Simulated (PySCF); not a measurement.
# C₄H₃NO₂S: NMR shifts, electronic excitations and K edges in gas and solvents, part 2 of 2

PySCF 2.14.0. Atoms count from 0. Earlier steps stand in the parts before.

**8. Excited states and response: CAM-B3LYP/def2-SVPD**

The job: settings as JSON, then the geometry in Å.

```
{"job": {"kind": "uv", "xc": "CAM-B3LYP", "basis": "def2-SVPD", "dynamic": true, "nstates": 6, "ntriplets": 0}, "charge": 0, "multiplicity": 1}
O      2.430500     1.472700    -0.798050
N      2.008951     0.348766    -0.613439
O      2.636455    -0.678257    -0.746519
C      0.637608     0.233759    -0.202979
C     -0.035664    -0.927925     0.078101
C     -1.375120    -0.658876     0.449459
C     -1.662094     0.686563     0.431699
S     -0.322376     1.649391    -0.025158
H      0.435922    -1.907731     0.013260
H     -2.102885    -1.424631     0.718947
H     -2.611415     1.165703     0.670347
```

With the program's defaults for keys left out, this is: TDDFT CAM-B3LYP/def2-SVPD, vertical, gas phase, core orbitals frozen in the response.

The log of the run:

```text
coarse grid: 11064 points
cycle   1  E = -756.6026278822  dE =  2.108e+00  |g| = 1.201e+00  |ddm| = 6.319e+00
cycle   2  E = -756.2401867992  dE =  3.624e-01  |g| = 1.945e+00  |ddm| = 3.912e+00
cycle   3  E = -756.8796116425  dE = -6.394e-01  |g| = 8.984e-02  |ddm| = 2.626e+00
cycle   4  E = -756.8799318331  dE = -3.202e-04  |g| = 8.600e-02  |ddm| = 3.516e-01
cycle   5  E = -756.8818162423  dE = -1.884e-03  |g| = 1.467e-02  |ddm| = 1.952e-01
cycle   6  E = -756.8818535377  dE = -3.730e-05  |g| = 1.050e-02  |ddm| = 3.855e-02
cycle   7  E = -756.8818765510  dE = -2.301e-05  |g| = 2.899e-03  |ddm| = 1.477e-02
cycle   8  E = -756.8818793756  dE = -2.825e-06  |g| = 1.434e-03  |ddm| = 6.990e-03
final grid: 106104 points
cycle   9  E = -756.9925157865  dE = -2.311e-05  |g| = 4.298e-03  |ddm| = 1.094e-01
cycle  10  E = -756.9925126760  dE =  3.111e-06  |g| = 6.046e-03  |ddm| = 1.647e-02
cycle  11  E = -756.9925201814  dE = -7.505e-06  |g| = 6.029e-04  |ddm| = 1.033e-02
cycle  12  E = -756.9925202339  dE = -5.251e-08  |g| = 3.766e-04  |ddm| = 1.376e-03
cycle  13  E = -756.9925202629  dE = -2.900e-08  |g| = 1.405e-04  |ddm| = 5.619e-04
cycle  14  E = -756.9925202672  dE = -4.289e-09  |g| = 3.360e-05  |ddm| = 2.085e-04
cycle  15  E = -756.9925202678  dE = -5.275e-10  |g| = 1.538e-05  |ddm| = 1.390e-04
converged SCF energy = -756.9925202678

Static polarisability (au): isotropic 80.803, principal 47.336 90.585 104.489

Singlet excitations
state   eV       nm        f      main configurations
  1   4.0963    302.7   0.00017   H-2->L 0.89, H-2->L+1 0.08
  2   4.5659    271.5   0.18742   H->L 0.92
  3   4.5775    270.9   0.00188   H-4->L 0.89
  4   4.8568    255.3   0.07880   H-1->L 0.94
  5   6.3179    196.2   0.08572   H-3->L 0.93
  6   6.6453    186.6   0.00023   H-1->L+2 0.53, H->L+2 0.16, H-1->L+3 0.09
```

It took 44 s on 1 thread of Arm Neoverse V1, shared host; peak memory 0.99 GiB.

Frontier orbitals and where they lie:

| orbital | eV | atoms |
| --- | --- | --- |
| HOMO−3 | -10.80 | O0 43 %, O2 42 %, N1 13 % |
| HOMO−2 | -10.43 | O2 44 %, O0 43 %, N1 5 % |
| HOMO−1 | -9.46 | S7 42 %, C4 22 %, C5 13 % |
| HOMO | -9.18 | C6 26 %, C3 25 %, C5 20 % |
| LUMO | -1.79 | N1 22 %, O2 18 %, O0 18 % |
| LUMO+1 | 0.60 | C5 19 %, C6 18 %, S7 15 % |
| LUMO+2 | 0.82 | S7 66 %, H10 9 %, C6 8 % |

With each of the 6 states as a Gaussian band of 0.4 eV half-width at 1/e, the curve within the window shown has maxima at 268 nm (ε 9,800), 197 nm (ε 3,500) L/(mol cm). Beyond the last state computed it falls off for lack of states. The curve at chosen wavelengths:

nm, ε (L/mol/cm) and a bar:
```
      179        302 #
      186       1516 #####
      193       3168 ##########
      200       3248 ##########
      207       1874 ######
      214        690 ##
      221        258 #
      228        445 #
      235       1307 ####
      242       3001 #########
      249       5366 #################
      256       7782 ########################
      263       9425 #############################
      271       9651 ##############################
      278       8456 ##########################
      285       6522 ####################
      292       4489 ##############
      299       2796 #########
      306       1596 #####
      313        845 ###
      320        419 #
      327        197 #
      334         89 
      341         39 
      348         16 
      355          7
```

Further results of this job:

| property | computed |
| --- | --- |
| dipole moment (D) | 4.96 |
| polarisability (Å³) | 11.97 |
| HOMO–LUMO gap (eV) | 7.39 |
| −ε(HOMO) (eV) | 9.18 |
| C6 with itself (au) | 2445 |

**9. Excited states and response: CAM-B3LYP/def2-SVPD in chloroform**

Settings changed since step 8:

```diff
@@ -1,2 +1,2 @@
-{"job": {"kind": "uv", "xc": "CAM-B3LYP", "basis": "def2-SVPD", "dynamic": true, "nstates": 6, "ntriplets": 0}, "charge": 0, "multiplicity": 1}
+{"job": {"kind": "uv", "xc": "CAM-B3LYP", "basis": "def2-SVPD", "solvent": "chloroform", "nstates": 6, "ntriplets": 0}, "charge": 0, "multiplicity": 1}
 O      2.430500     1.472700    -0.798050
```

With the program's defaults for keys left out, this is: TDDFT CAM-B3LYP/def2-SVPD, vertical, IEF-PCM chloroform (non-equilibrium linear response), core orbitals frozen in the response.

The log of the run:

```text
coarse grid: 11064 points
cycle   1  E = -756.6214842221  dE =  2.089e+00  |g| = 1.181e+00  |ddm| = 6.330e+00
cycle   2  E = -756.3042156619  dE =  3.173e-01  |g| = 1.858e+00  |ddm| = 3.602e+00
cycle   3  E = -756.8879347958  dE = -5.837e-01  |g| = 7.224e-02  |ddm| = 2.404e+00
cycle   4  E = -756.8883320777  dE = -3.973e-04  |g| = 6.441e-02  |ddm| = 2.767e-01
cycle   5  E = -756.8893654055  dE = -1.033e-03  |g| = 1.167e-02  |ddm| = 1.508e-01
cycle   6  E = -756.8893946534  dE = -2.925e-05  |g| = 7.688e-03  |ddm| = 2.800e-02
cycle   7  E = -756.8894072368  dE = -1.258e-05  |g| = 2.228e-03  |ddm| = 1.037e-02
cycle   8  E = -756.8894093668  dE = -2.130e-06  |g| = 8.810e-04  |ddm| = 6.541e-03
final grid: 106104 points
cycle   9  E = -757.0000117690  dE = -2.372e-05  |g| = 3.761e-03  |ddm| = 1.076e-01
cycle  10  E = -757.0000100132  dE =  1.756e-06  |g| = 5.104e-03  |ddm| = 1.374e-02
cycle  11  E = -757.0000152126  dE = -5.199e-06  |g| = 3.952e-04  |ddm| = 7.989e-03
cycle  12  E = -757.0000152401  dE = -2.752e-08  |g| = 2.954e-04  |ddm| = 1.309e-03
cycle  13  E = -757.0000152609  dE = -2.078e-08  |g| = 1.003e-04  |ddm| = 4.747e-04
cycle  14  E = -757.0000152633  dE = -2.353e-09  |g| = 3.501e-05  |ddm| = 1.407e-04
cycle  15  E = -757.0000152639  dE = -6.671e-10  |g| = 1.344e-05  |ddm| = 1.359e-04
converged SCF energy = -757.0000152639

Static polarisability (au): isotropic 104.849, principal 58.321 119.047 137.180

Singlet excitations
state   eV       nm        f      main configurations
  1   4.2028    295.0   0.00720   H-2->L 0.88
  2   4.2879    289.1   0.25288   H->L 0.93
  3   4.5900    270.1   0.09365   H-1->L 0.97
  4   4.6776    265.1   0.00109   H-4->L 0.90
  5   6.3456    195.4   0.12667   H-3->L 0.92
  6   6.6433    186.6   0.02767   H->L+1 0.73, H-1->L+1 0.18
```

Wall time 35 s (1 thread of Arm Neoverse V1, shared host); peak memory 0.99 GiB.

Key values: HOMO -8.96 eV, LUMO -1.80 eV; lowest singlet 4.20 eV.

**10. Ultraviolet spectrum: CAM-B3LYP/def2-SVPD in cyclohexane**

Settings changed since step 9:

```diff
@@ -1,2 +1,2 @@
-{"job": {"kind": "uv", "xc": "CAM-B3LYP", "basis": "def2-SVPD", "solvent": "chloroform", "nstates": 6, "ntriplets": 0}, "charge": 0, "multiplicity": 1}
+{"job": {"kind": "uv", "xc": "CAM-B3LYP", "basis": "def2-SVPD", "solvent": "cyclohexane", "nstates": 6, "ntriplets": 0}, "charge": 0, "multiplicity": 1}
 O      2.430500     1.472700    -0.798050
```

Method: TDDFT CAM-B3LYP/def2-SVPD, vertical, IEF-PCM cyclohexane (non-equilibrium linear response), core orbitals frozen in the response.

The log of the run:

```text
coarse grid: 11064 points
cycle   1  E = -756.6134768751  dE =  2.097e+00  |g| = 1.190e+00  |ddm| = 6.325e+00
cycle   2  E = -756.2768855846  dE =  3.366e-01  |g| = 1.895e+00  |ddm| = 3.723e+00
cycle   3  E = -756.8842370380  dE = -6.074e-01  |g| = 7.977e-02  |ddm| = 2.491e+00
cycle   4  E = -756.8846126843  dE = -3.756e-04  |g| = 7.339e-02  |ddm| = 3.066e-01
cycle   5  E = -756.8859722374  dE = -1.360e-03  |g| = 1.263e-02  |ddm| = 1.701e-01
cycle   6  E = -756.8860040374  dE = -3.180e-05  |g| = 8.723e-03  |ddm| = 3.208e-02
cycle   7  E = -756.8860201498  dE = -1.611e-05  |g| = 2.460e-03  |ddm| = 1.184e-02
cycle   8  E = -756.8860225189  dE = -2.369e-06  |g| = 1.105e-03  |ddm| = 6.628e-03
final grid: 106104 points
cycle   9  E = -756.9966404667  dE = -2.348e-05  |g| = 3.967e-03  |ddm| = 1.083e-01
cycle  10  E = -756.9966382375  dE =  2.229e-06  |g| = 5.450e-03  |ddm| = 1.481e-02
cycle  11  E = -756.9966442610  dE = -6.023e-06  |g| = 4.509e-04  |ddm| = 8.985e-03
cycle  12  E = -756.9966442913  dE = -3.035e-08  |g| = 3.298e-04  |ddm| = 1.316e-03
cycle  13  E = -756.9966443147  dE = -2.339e-08  |g| = 1.205e-04  |ddm| = 4.967e-04
cycle  14  E = -756.9966443179  dE = -3.158e-09  |g| = 3.339e-05  |ddm| = 1.610e-04
cycle  15  E = -756.9966443185  dE = -5.616e-10  |g| = 1.382e-05  |ddm| = 1.348e-04
converged SCF energy = -756.9966443185

Static polarisability (au): isotropic 93.045, principal 52.502 105.131 121.501

Singlet excitations
state   eV       nm        f      main configurations
  1   4.1549    298.4   0.00104   H-2->L 0.90
  2   4.3755    283.4   0.25352   H->L 0.95
  3   4.6297    267.8   0.00146   H-4->L 0.89
  4   4.6870    264.5   0.09335   H-1->L 0.96
  5   6.2970    196.9   0.12503   H-3->L 0.93
  6   6.6478    186.5   0.00051   H-1->L+2 0.56, H->L+2 0.10, H-1->L+3 0.09
```

Wall time 36 s (1 thread of Arm Neoverse V1, shared host); peak memory 1 GiB.

This run: HOMO -9.05 eV, LUMO -1.78 eV; lowest singlet 4.15 eV.

**11. K-edge absorption: BHandHLYP/def2-SVPD+aug-pcX-1+pcseg-1**

Settings changed since step 10:

```diff
@@ -1,2 +1,2 @@
-{"job": {"kind": "uv", "xc": "CAM-B3LYP", "basis": "def2-SVPD", "solvent": "cyclohexane", "nstates": 6, "ntriplets": 0}, "charge": 0, "multiplicity": 1}
+{"job": {"kind": "xas", "xc": "BHandHLYP", "basis": {"default": "aug-pcX-1", "H": "pcseg-1", "S": "def2-SVPD"}}, "charge": 0, "multiplicity": 1}
 O      2.430500     1.472700    -0.798050
```

Level: core-valence-separated TDA BHandHLYP/aug-pcX-1 H:pcseg-1 S:def2-SVPD, K edges, non-relativistic, gas phase.

The log of the run:

```text
coarse grid: 11064 points
cycle   1  E = -756.7995748777  dE =  2.182e+00  |g| = 1.155e+00  |ddm| = 5.776e+00
cycle   2  E = -756.5526288545  dE =  2.469e-01  |g| = 1.757e+00  |ddm| = 2.898e+00
cycle   3  E = -757.0474736939  dE = -4.948e-01  |g| = 8.604e-02  |ddm| = 1.827e+00
cycle   4  E = -757.0476118169  dE = -1.381e-04  |g| = 8.883e-02  |ddm| = 3.045e-01
cycle   5  E = -757.0496460359  dE = -2.034e-03  |g| = 1.178e-02  |ddm| = 1.506e-01
cycle   6  E = -757.0496755524  dE = -2.952e-05  |g| = 7.684e-03  |ddm| = 2.984e-02
cycle   7  E = -757.0496876578  dE = -1.211e-05  |g| = 2.867e-03  |ddm| = 1.042e-02
cycle   8  E = -757.0496896313  dE = -1.974e-06  |g| = 1.304e-03  |ddm| = 4.614e-03
final grid: 106104 points
cycle   9  E = -757.1257044064  dE = -8.423e-05  |g| = 3.907e-03  |ddm| = 8.231e-02
cycle  10  E = -757.1257026197  dE =  1.787e-06  |g| = 4.779e-03  |ddm| = 1.120e-02
cycle  11  E = -757.1257070489  dE = -4.429e-06  |g| = 7.728e-04  |ddm| = 5.810e-03
cycle  12  E = -757.1257070876  dE = -3.870e-08  |g| = 6.021e-04  |ddm| = 1.252e-03
cycle  13  E = -757.1257071590  dE = -7.139e-08  |g| = 8.159e-05  |ddm| = 6.504e-04
cycle  14  E = -757.1257071604  dE = -1.400e-09  |g| = 2.663e-05  |ddm| = 1.113e-04
cycle  15  E = -757.1257071607  dE = -3.231e-10  |g| = 1.235e-05  |ddm| = 8.217e-05
converged SCF energy = -757.1257071607

C K edge
   eV          f      from atoms
  282.614   0.05215   C4
  283.054   0.05858   C6
  283.459   0.04997   C5
  284.159   0.03358   C3
  284.635   0.01644   C5
  286.373   0.00431   C4
  286.378   0.01614   C5
  286.417   0.03084   C3
  286.417   0.03508   C6
  286.763   0.04525   C3
  286.884   0.00444   C6
  286.889   0.01882   C4
  287.092   0.02613   C6
  287.125   0.00760   C4
  287.174   0.00804   C5
  287.633   0.00446   C4
  287.830   0.00355   C5
  287.872   0.00091   C5
  287.880   0.00307   C5
  288.054   0.00550   C4

N K edge
   eV          f      from atoms
  400.610   0.07473   N1
  406.965   0.00697   N1
  407.948   0.04160   N1
  408.475   0.00450   N1
  408.561   0.00082   N1
  409.339   0.00080   N1
  409.469   0.00208   N1
  409.537   0.00010   N1

O K edge
   eV          f      from atoms
  528.795   0.03142   O2
  528.803   0.04754   O0
  534.481   0.00211   O0
  534.596   0.00179   O2
  534.943   0.00121   O0
  534.956   0.00164   O2
  535.222   0.00945   O0
  535.578   0.00641   O2
  535.882   0.01486   O2
  536.050   0.00030   O0
  536.098   0.00421   O2
  536.107   0.00327   O2
```

It took 35 s on 1 thread of Arm Neoverse V1, shared host; peak memory 1 GiB.

**12. Comparing the runs: NMR shifts**

Shifts (ppm) of some atoms, chosen among heavy atoms and hydrogens apart, means over like atoms, with basis size and wall time:

| run | C3 | C6 | H10 | H9 | O0 | N1 | S7 | functions | time |
| --- | --- | --- | --- | --- | --- | --- | --- | --- | --- |
| PBE0/pcSseg-1 in chloroform | 162.4 | 145.2 | 7.71 | 7.34 | 601.5 | 389.8 | 219 | 158 | 19 s |
| PBE0/pcSseg-1 in cyclohexane | 162.4 | 143.1 | 7.53 | 7.23 | 608.9 | 387.8 | 220 | 158 | 17 s |
| PBE0/pcSseg-1 in water | 162.5 | 147.1 | 7.88 | 7.45 | 594.4 | 391.4 | 218 | 158 | 16 s |
| WP04/pcSseg-1 in chloroform | 167.8 | 149.6 | 7.60 | 7.09 | 603.4 | 386.7 | 236 | 158 | 17 s |
| wB97X-D/pcSseg-1 in chloroform | 163.4 | 147.3 | 7.76 | 7.32 | 607.4 | 397.6 | 221 | 158 | 22 s |

**13. Side by side: electronic excitations**

Excitations and ground-state properties, with basis size and wall time:

| run | lowest singlet (eV) | brightest (eV) | f | gap (eV) | α (Å³) | μ (D) | functions | time |
| --- | --- | --- | --- | --- | --- | --- | --- | --- |
| CAM-B3LYP/def2-SVPD | 4.10 | 4.57 | 0.187 | 7.39 | 11.97 | 4.96 | 197 | 44 s |
| CAM-B3LYP/def2-SVPD in chloroform | 4.20 | 4.29 | 0.253 | 7.16 | 15.54 | 6.16 | 197 | 35 s |
| CAM-B3LYP/def2-SVPD in cyclohexane | 4.15 | 4.38 | 0.254 | 7.26 | 13.79 | 5.61 | 197 | 36 s |

The continuum's effect on the ground state:

| solvent | ε | polarisation energy (Eh) | μ (D) |
| --- | --- | --- | --- |
| cyclohexane | 2.02 | -0.0045 | 5.61 |
| chloroform | 4.71 | -0.0087 | 6.16 |

**14. Outcome**

This closing draws on all 2 parts.

| quantity | value |
| --- | --- |
| point group | Cs |
| rotational constants (main isotopes) | 3.83, 1.53, 1.09 GHz |
| ¹³C shifts against TMS (PBE0/pcSseg-1, chloroform) | 162.4, 145.2, 136.5, 133.5 ppm |
| ¹H shifts against TMS (PBE0/pcSseg-1, chloroform) | 8.17, 7.71, 7.34 ppm |
| ¹⁷O shifts against H2O (PBE0/pcSseg-1, chloroform, means over atoms taken as alike) | 601.5 ppm |
| ¹⁵N shifts against NH3 (PBE0/pcSseg-1, chloroform) | 389.8 ppm |
| ³³S shifts against CS2 (PBE0/pcSseg-1, chloroform) | 219 ppm |
| lowest singlet (CAM-B3LYP/def2-SVPD) | 4.10 eV (303 nm), f = 0.000 |
| brightest single state of those computed | state 2, 4.57 eV, f = 0.187 |
| C K edge | first line 282.61 eV, strongest 283.05 eV (f = 0.059) |
| N K edge | first line 400.61 eV, strongest 400.61 eV (f = 0.075) |
| O K edge | first line 528.79 eV, strongest 528.80 eV (f = 0.048) |
| range of the shift of O0 (PBE0/pcSseg-1 runs) | 594.4 to 608.9 ppm |
| range of the lowest singlet | 4.10 to 4.20 eV |

What this shows: Over 11 steps the energy fell by 0.150 eV; of the close pairs, N1–C3 changed most, 1.368 to 1.436 Å. At PBE0/pcSseg-1: Shielding is most anisotropic at O0, O2 (span 728 ppm, paramagnetic term -658 ppm). NICS(1)zz of -24 ppm above the planar ring from C3 marks a diatropic (aromatic) ring current. At the C edge the strongest single line lifts a 1s electron of C6 into several orbitals, led by LUMO (weight 0.57), 0.4 eV above the first line. At the N edge the strongest single line lifts a 1s electron of N1 into several orbitals, led by LUMO (weight 0.67), and it is the first line. At the O edge the strongest single line lifts a 1s electron of O0 into LUMO (weight 0.76), 0.0 eV above the first line. Absolute edge energies from this method are off by several eV; spacings are better. At one level, PBE0/pcSseg-1: Across the 3 runs the shift of O0 (with its like atoms) moves most, between 594.4 (PBE0/pcSseg-1 in water) and 608.9 ppm (PBE0/pcSseg-1 in cyclohexane). The lowest singlet runs from 4.10 eV (CAM-B3LYP/def2-SVPD) to 4.20 eV (CAM-B3LYP/def2-SVPD in chloroform), while the orbital gap spans 7.16 to 7.39 eV. The lowest state need not be the same one in every run.
